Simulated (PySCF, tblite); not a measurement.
**C7H8BCl: geometry, infrared bands and NMR shifts**

Wanted: the infrared bands and NMR shifts of C7H8BCl (`C#C[C@@H]1C=C(BCl)CC1`), by calculation.

The runs use tblite 0.8.0 and PySCF 2.14.0, with density-fitted response routines of our own; the level of theory stands in each step. All values are computed, except where a source is named. Atoms count from 0, in the outputs and in this text.

### Step 1. The starting structure

17 atoms, charge 0, multiplicity 1; geometry from: force field or distance geometry start.

Bonds of the start (Å): C0–C1 1.22, C1–C2 1.46, C2–C3 1.52, C3–C4 1.36, C4–B5 1.57, B5–Cl6 1.85, C4–C7 1.50, C7–C8 1.54, C8–C2 1.53, C0–H9 1.05, C2–H10 1.08, C3–H11 1.06, B5–H12 1.20, C7–H13 1.09, C7–H14 1.09, C8–H15 1.09, C8–H16 1.11.

### Step 2. Relaxing the molecule with GFN2-xTB

Job settings and geometry (Å):

```
{"job": {"kind": "relax", "xc": "GFN2-xTB", "basis": "xTB"}, "charge": 0, "multiplicity": 1}
C      2.717500     0.986300     0.171300
C      1.886400     0.202100    -0.269800
C      0.914300    -0.750900    -0.801200
C     -0.268900     0.084800    -1.275300
C     -0.979500     0.401300    -0.159500
B     -2.294800     1.250000    -0.097100
Cl    -3.940900     0.478700     0.252200
C     -0.299500    -0.183300     1.044300
C      0.248000    -1.461800     0.375900
H      3.404100     1.684300     0.560300
H      1.308500    -1.409000    -1.560000
H     -0.474100     0.334600    -2.286600
H     -2.142100     2.410900     0.181500
H     -0.974600    -0.390400     1.870500
H      0.538700     0.480100     1.276800
H      0.932700    -2.011200     1.017700
H     -0.582700    -2.094700    -0.012000
```

Launch:

```
OMP_NUM_THREADS=1 python probes_run.py task.json out
```

This one command runs all jobs of the session in turn.

The log of the run:

```text
step      E/eV     max force
  0    -673.62274    2.918
  1    -673.66871    7.686
  2    -673.97324    2.380
  3    -674.08102    1.564
  4    -674.14789    0.662
  5    -674.18195    0.524
  6    -674.21065    0.490
  7    -674.23770    0.391
  8    -674.25967    0.482
  9    -674.28517    0.537
 10    -674.31365    0.489
 11    -674.34486    0.545
 12    -674.37404    0.445
 13    -674.39900    0.402
 14    -674.42033    0.331
 15    -674.44005    0.394
 16    -674.45749    0.309
 17    -674.47045    0.296
 18    -674.47925    0.237
 19    -674.48674    0.204
 20    -674.49371    0.192
 21    -674.49982    0.228
 22    -674.50539    0.189
 23    -674.51111    0.234
 24    -674.51891    0.224
 25    -674.52996    0.260
 26    -674.54378    0.301
 27    -674.55712    0.399
 28    -674.56937    0.339
 29    -674.57942    0.281
 30    -674.59424    0.270
 31    -674.60781    0.279
 32    -674.61982    0.355
 33    -674.62800    0.287
 34    -674.63829    0.255
 35    -674.64554    0.231
 36    -674.65012    0.203
 37    -674.65549    0.191
 38    -674.65972    0.191
 39    -674.66428    0.279
 40    -674.66865    0.188
 41    -674.67393    0.234
 42    -674.67884    0.280
 43    -674.68502    0.269
 44    -674.69015    0.197
 45    -674.69739    0.274
 46    -674.70194    0.194
 47    -674.70864    0.187
 48    -674.71367    0.137
 49    -674.71608    0.218
 50    -674.71906    0.167
 51    -674.72218    0.118
 52    -674.72708    0.129
 53    -674.72951    0.154
 54    -674.73348    0.170
 55    -674.73749    0.186
 56    -674.74268    0.195
 57    -674.74592    0.167
 58    -674.74762    0.093
 59    -674.74890    0.078
 60    -674.75025    0.071
 61    -674.75159    0.107
 62    -674.75270    0.124
 63    -674.75440    0.144
 64    -674.75600    0.094
 65    -674.75732    0.096
 66    -674.75831    0.096
 67    -674.75931    0.072
 68    -674.76042    0.085
 69    -674.76180    0.097
 70    -674.76356    0.148
 71    -674.76560    0.177
 72    -674.76747    0.118
 73    -674.76902    0.091
 74    -674.77002    0.080
 75    -674.77084    0.064
 76    -674.77144    0.065
 77    -674.77201    0.053
 78    -674.77243    0.044
 79    -674.77274    0.038
 80    -674.77297    0.029
 81    -674.77318    0.029
 82    -674.77340    0.034
 83    -674.77369    0.037
 84    -674.77399    0.038
 85    -674.77420    0.030
 86    -674.77433    0.035
 87    -674.77443    0.033
 88    -674.77461    0.034
 89    -674.77487    0.048
 90    -674.77514    0.046
 91    -674.77539    0.046
 92    -674.77566    0.053
 93    -674.77596    0.050
 94    -674.77629    0.051
 95    -674.77656    0.051
 96    -674.77678    0.055
 97    -674.77699    0.047
 98    -674.77731    0.058
 99    -674.77774    0.083
100    -674.77819    0.075
101    -674.77857    0.045
102    -674.77883    0.030
103    -674.77903    0.032
104    -674.77922    0.032
105    -674.77939    0.034
106    -674.77957    0.026
107    -674.77975    0.031
108    -674.77987    0.027
109    -674.77996    0.024
110    -674.78004    0.024
111    -674.78014    0.025
112    -674.78032    0.027
113    -674.78056    0.034
114    -674.78078    0.033
115    -674.78089    0.024
116    -674.78094    0.015
117    -674.78099    0.017
118    -674.78104    0.014
119    -674.78109    0.016
120    -674.78112    0.011
121    -674.78115    0.011
122    -674.78118    0.012
123    -674.78120    0.013
124    -674.78122    0.015
125    -674.78125    0.014
126    -674.78127    0.016
127    -674.78132    0.024
128    -674.78140    0.035
129    -674.78152    0.045
130    -674.78166    0.045
131    -674.78179    0.042
132    -674.78192    0.039
133    -674.78206    0.042
134    -674.78223    0.049
135    -674.78239    0.035
136    -674.78248    0.025
137    -674.78252    0.014
138    -674.78254    0.014
139    -674.78255    0.006
```

Step by step: (not every step is listed)

| step | energy from step 0 (eV) | largest force (eV/Å) |
| --- | --- | --- |
| 0 | 0.0000 | 2.9175 |
| 1 | -0.0460 | 7.6857 |
| 2 | -0.3505 | 2.3796 |
| 3 | -0.4583 | 1.5645 |
| 4 | -0.5251 | 0.6617 |
| 5 | -0.5592 | 0.5236 |
| 6 | -0.5879 | 0.4897 |
| 7 | -0.6150 | 0.3911 |
| 8 | -0.6369 | 0.4817 |
| 20 | -0.8710 | 0.1918 |
| 32 | -0.9971 | 0.3549 |
| 44 | -1.0674 | 0.1972 |
| 56 | -1.1199 | 0.1950 |
| 68 | -1.1377 | 0.0855 |
| 80 | -1.1502 | 0.0294 |
| 92 | -1.1529 | 0.0534 |
| 104 | -1.1565 | 0.0319 |
| 116 | -1.1582 | 0.0147 |
| 128 | -1.1587 | 0.0351 |
| 134 | -1.1595 | 0.0487 |
| 135 | -1.1596 | 0.0348 |
| 136 | -1.1597 | 0.0246 |
| 137 | -1.1598 | 0.0144 |
| 138 | -1.1598 | 0.0144 |
| 139 | -1.1598 | 0.0064 |

Close pairs (by a distance rule), those that changed most:

| bond | before (Å) | after (Å) | change (Å) |
| --- | --- | --- | --- |
| B5–Cl6 | 1.851 | 1.701 | -0.150 |
| B5–H12 | 1.204 | 1.173 | -0.030 |
| C0–C1 | 1.225 | 1.197 | -0.028 |
| C4–B5 | 1.567 | 1.539 | -0.028 |
| C8–H16 | 1.114 | 1.088 | -0.026 |
| C2–C3 | 1.524 | 1.503 | -0.021 |
| C2–H10 | 1.079 | 1.100 | +0.021 |
| C3–C4 | 1.360 | 1.341 | -0.019 |

The final coordinates are the input of the step that follows.

### Step 3. Infrared spectrum with GFN2-xTB

Job settings and geometry (Å):

```
{"job": {"kind": "ir", "xc": "GFN2-xTB", "basis": "xTB"}, "charge": 0, "multiplicity": 1}
C      3.347211     0.569259    -0.584460
C      2.252625     0.086537    -0.609836
C      0.918460    -0.479026    -0.617211
C     -0.148194     0.551593    -0.859945
C     -1.201665     0.424013    -0.040509
B     -2.458711     1.311224    -0.054512
Cl    -3.729195     0.993238     1.031198
C     -0.981824    -0.749449     0.890275
C      0.507899    -1.089114     0.740483
H      4.311360     0.981546    -0.564658
H      0.871517    -1.232680    -1.416416
H     -0.040217     1.291775    -1.634478
H     -2.572837     2.212933    -0.796750
H     -1.613767    -1.582938     0.571883
H     -1.251595    -0.508308     1.918111
H      1.082307    -0.608901     1.534107
H      0.699629    -2.159672     0.781732
```

The log of the run:

```text
mode    cm-1     km/mol
  1      40.1      0.33
  2      83.0      0.23
  3     101.9      0.52
  4     135.7      0.49
  5     171.1      0.35
  6     244.1      0.43
  7     305.5      0.84
  8     385.0      0.04
  9     446.1      1.32
 10     495.5      1.27
 11     574.7      8.99
 12     604.6     14.31
 13     662.6      7.22
 14     664.8     20.52
 15     696.3     57.02
 16     768.0     42.02
 17     817.8      0.51
 18     840.1      4.31
 19     894.3      3.26
 20     907.7      1.07
 21    1016.5     18.74
 22    1029.8      1.90
 23    1047.5     35.80
 24    1066.5     99.93
 25    1085.6     11.44
 26    1136.9      5.80
 27    1169.4     55.63
 28    1187.0     28.75
 29    1224.8     50.45
 30    1231.2     27.55
 31    1244.7      5.41
 32    1300.2     16.54
 33    1318.9      1.78
 34    1470.4      0.81
 35    1489.7      2.11
 36    1621.1    187.15
 37    2291.3     18.46
 38    2606.4     94.39
 39    2867.4     27.60
 40    2952.3     21.32
 41    2991.4     31.62
 42    3003.5     38.57
 43    3017.6     38.89
 44    3116.3     27.24
 45    3398.5      4.73
```

The strongest bands and the atoms that carry them (share of the mass-weighted mode):

| cm⁻¹ | km/mol | atoms |
| --- | --- | --- |
| 696 | 57.0 | H12 51 %, B5 33 % |
| 768 | 42.0 | B5 55 %, Cl6 17 % |
| 1066 | 99.9 | H10 21 %, C2 21 %, H12 17 % |
| 1169 | 55.6 | H14 30 % |
| 1225 | 50.5 | H16 22 %, C4 20 %, H13 14 %, H10 12 % |
| 1621 | 187.2 | C4 51 %, C3 45 % |
| 2606 | 94.4 | H12 92 % |
| 3018 | 38.9 | H16 86 % |

### Step 4. Shielding tensors: PBE0/pcSseg-1

The job, as its differences from that of step 3:

```diff
@@ -1,2 +1,2 @@
-{"job": {"kind": "ir", "xc": "GFN2-xTB", "basis": "xTB"}, "charge": 0, "multiplicity": 1}
+{"job": {"kind": "nmr", "xc": "PBE0", "basis": "pcSseg-1"}, "charge": 0, "multiplicity": 1}
 C      3.347211     0.569259    -0.584460
```

Level: GIAO PBE0/pcSseg-1 NMR shielding, non-relativistic, gas phase.

The log of the run:

```text
coarse grid: 15272 points
cycle   1  E = -755.8855189330  dE =  1.344e+00  |g| = 4.222e-01  |ddm| = 3.983e+00
cycle   2  E = -755.8890030064  dE = -3.484e-03  |g| = 4.203e-01  |ddm| = 9.937e-01
cycle   3  E = -755.9311260114  dE = -4.212e-02  |g| = 1.109e-01  |ddm| = 4.833e-01
cycle   4  E = -755.9335004073  dE = -2.374e-03  |g| = 5.398e-02  |ddm| = 1.325e-01
cycle   5  E = -755.9341848667  dE = -6.845e-04  |g| = 1.595e-02  |ddm| = 5.521e-02
cycle   6  E = -755.9342417874  dE = -5.692e-05  |g| = 5.050e-03  |ddm| = 1.678e-02
cycle   7  E = -755.9342478415  dE = -6.054e-06  |g| = 1.699e-03  |ddm| = 5.383e-03
final grid: 144392 points
cycle   8  E = -755.9868420217  dE = -4.422e-05  |g| = 8.477e-03  |ddm| = 4.529e-02
cycle   9  E = -755.9868299449  dE =  1.208e-05  |g| = 1.082e-02  |ddm| = 1.988e-02
cycle  10  E = -755.9868594609  dE = -2.952e-05  |g| = 2.000e-03  |ddm| = 1.210e-02
cycle  11  E = -755.9868603599  dE = -8.990e-07  |g| = 7.273e-04  |ddm| = 2.242e-03
cycle  12  E = -755.9868604824  dE = -1.224e-07  |g| = 1.790e-04  |ddm| = 6.810e-04
cycle  13  E = -755.9868604891  dE = -6.773e-09  |g| = 7.012e-05  |ddm| = 1.767e-04
cycle  14  E = -755.9868604903  dE = -1.160e-09  |g| = 1.491e-05  |ddm| = 6.952e-05
cycle  15  E = -755.9868604904  dE = -5.889e-11  |g| = 2.178e-06  |ddm| = 1.848e-05
converged SCF energy = -755.9868604904

GIAO shielding tensors (ppm)
atom      isotropic    diamagn.    paramagn.     s11        s22        s33       span
  0 C      109.805     257.645    -147.840     39.478     44.715    245.223    205.744
  1 C       97.169     260.917    -163.747    -10.770      4.311    297.967    308.737
  2 C      144.660     246.066    -101.407    120.876    150.647    162.456     41.580
  3 C       15.817     253.564    -237.747    -91.175     19.428    119.199    210.374
  4 C       28.504     257.237    -228.733    -75.372     18.367    142.517    217.889
  5 B       41.141     190.070    -148.930      1.958     13.884    107.580    105.622
  6 Cl     676.911    1147.183    -470.271    365.502    589.630   1075.603    710.101
  7 C      148.581     248.999    -100.418    121.031    156.221    168.491     47.460
  8 C      150.735     245.925     -95.190    118.334    158.847    175.023     56.689
  9 H       30.033      34.212      -4.179     24.902     25.118     40.079     15.177
 10 H       27.830      27.525       0.305     23.887     26.827     32.776      8.889
 11 H       24.770      32.023      -7.253     22.299     24.722     27.290      4.991
 12 H       25.058      27.820      -2.762     23.365     24.084     27.724      4.359
 13 H       29.087      30.157      -1.070     23.970     28.927     34.364     10.394
 14 H       28.775      30.710      -1.935     23.164     28.878     34.282     11.119
 15 H       29.683      29.867      -0.184     24.313     30.039     34.697     10.384
 16 H       29.209      29.295      -0.086     24.671     28.230     34.726     10.055
```

Run time: 45 s. Hardware: 1 thread of Arm Neoverse V1, shared host; peak memory 0.88 GiB.

Shifts follow as δ = σ(reference) − σ, with reference shieldings (ppm) from runs at the same level and on the same kind of geometry: 1H TMS 31.72, 13C TMS 186.9, 11B BF3·OEt2 100.1, 35Cl HCl 950. The references are single molecules in the gas phase.

| atoms | environment | σ (ppm) | δ (ppm) | δ scaled to CDCl3 |
| --- | --- | --- | --- | --- |
| C3 | alkene CH | 15.8 | 171.1 | 165.1 |
| C4 | fully substituted alkene carbon | 28.5 | 158.4 | 152.7 |
| C1 | alkyne carbon | 97.2 | 89.8 | 85.7 |
| C0 | terminal alkyne carbon | 109.8 | 77.1 | 73.4 |
| C2 | allylic sp3 CH | 144.7 | 42.3 | 39.3 |
| C7 | allylic sp3 CH2 | 148.6 | 38.3 | 35.5 |
| C8 | sp3 CH2 in a ring | 150.7 | 36.2 | 33.4 |
| H11 | hydrogen on an alkene CH | 24.77 | 6.95 | 6.65 |
| H12 | hydrogen on a boron bonded to C, Cl | 25.06 | 6.66 | – |
| H10 | hydrogen on an allylic sp3 CH | 27.83 | 3.89 | 3.77 |
| H14 | hydrogen on an allylic sp3 CH2 | 28.77 | 2.94 | 2.88 |
| H13 | hydrogen on an allylic sp3 CH2 | 29.09 | 2.63 | 2.58 |
| H16 | hydrogen on an sp3 CH2 in a ring | 29.21 | 2.51 | 2.47 |
| H15 | hydrogen on an sp3 CH2 in a ring | 29.68 | 2.03 | 2.02 |
| H9 | hydrogen on a terminal alkyne carbon | 30.03 | 1.68 | 1.69 |
| B5 | boron bonded to C, Cl, H | 41.1 | 58.9 | – |
| Cl6 | chlorine bonded to B | 677 | 273 | – |

The scaled column applies a straight-line fit of computed shieldings to shifts measured in CDCl3, with any fitted terms for Cl, Br or S neighbours (root-mean-square error 0.16 ppm for H, 1.9 ppm for C).

The run also stored atomic charges by several schemes (e):

| atoms | Mulliken | IAO | Hirshfeld | ESP fit |
| --- | --- | --- | --- | --- |
| C0 | -0.38 | -0.25 | -0.12 | -0.36 |
| C1 | 0.31 | -0.03 | -0.04 | -0.21 |
| C2 | -0.29 | -0.14 | -0.01 | 0.48 |
| C3 | 0.00 | -0.07 | 0.00 | -0.35 |
| C4 | -0.38 | -0.14 | -0.08 | 0.03 |
| B5 | 0.37 | 0.05 | 0.13 | 0.15 |
| Cl6 | -0.20 | -0.04 | -0.04 | -0.13 |
| C7 | -0.17 | -0.26 | -0.08 | 0.06 |
| C8 | -0.13 | -0.25 | -0.06 | -0.30 |

Mayer bond orders: C0–C1 2.53, C1–C2 0.98, C2–C3 1.01, C3–C4 1.79, C4–B5 1.03, B5–Cl6 1.14, C4–C7 1.02, C7–C8 1.05, C8–C2 0.99.

Ring of atoms C2, C3, C4, C7, C8: NICS(0) -1.9, NICS(1) -3.3, NICS(1)zz -1.9 ppm (means of both faces).

### Step 5. Outcome

| quantity | value |
| --- | --- |
| strongest single infrared mode (GFN2-xTB) | 1621 cm⁻¹, 187 km/mol |
| zero-point energy (GFN2-xTB) | 79.7 kcal/mol |
| 13C shifts against TMS (PBE0/pcSseg-1) | 171.1, 158.4, 89.8, 77.1, 42.3, 38.3, 36.2 ppm |
| 1H shifts against TMS (PBE0/pcSseg-1) | 6.95, 6.66, 3.89, 2.94, 2.63, 2.51, 2.03, 1.68 ppm |
| 11B shifts against BF3·OEt2 (PBE0/pcSseg-1) | 58.9 ppm |
| 35Cl shifts against HCl (PBE0/pcSseg-1) | 273 ppm |

Relaxing lowered the energy by 1.160 eV in 139 steps; the close pair that moved most is B5–Cl6, from 1.851 to 1.701 Å. All 45 modes are real, so the xTB geometry is a minimum. The strongest single mode, at 1621 cm⁻¹, moves mainly C4 and C3. GFN2-xTB is a fitted tight-binding method: band positions and strengths are rough. Its intensities can rank the bands wrongly. H11 (hydrogen on an alkene CH) lies farthest downfield among hydrogen, at 6.95 ppm; olefinic region. At PBE0/pcSseg-1: The largest span, 710 ppm, is at Cl6, where the paramagnetic term is -470 ppm.
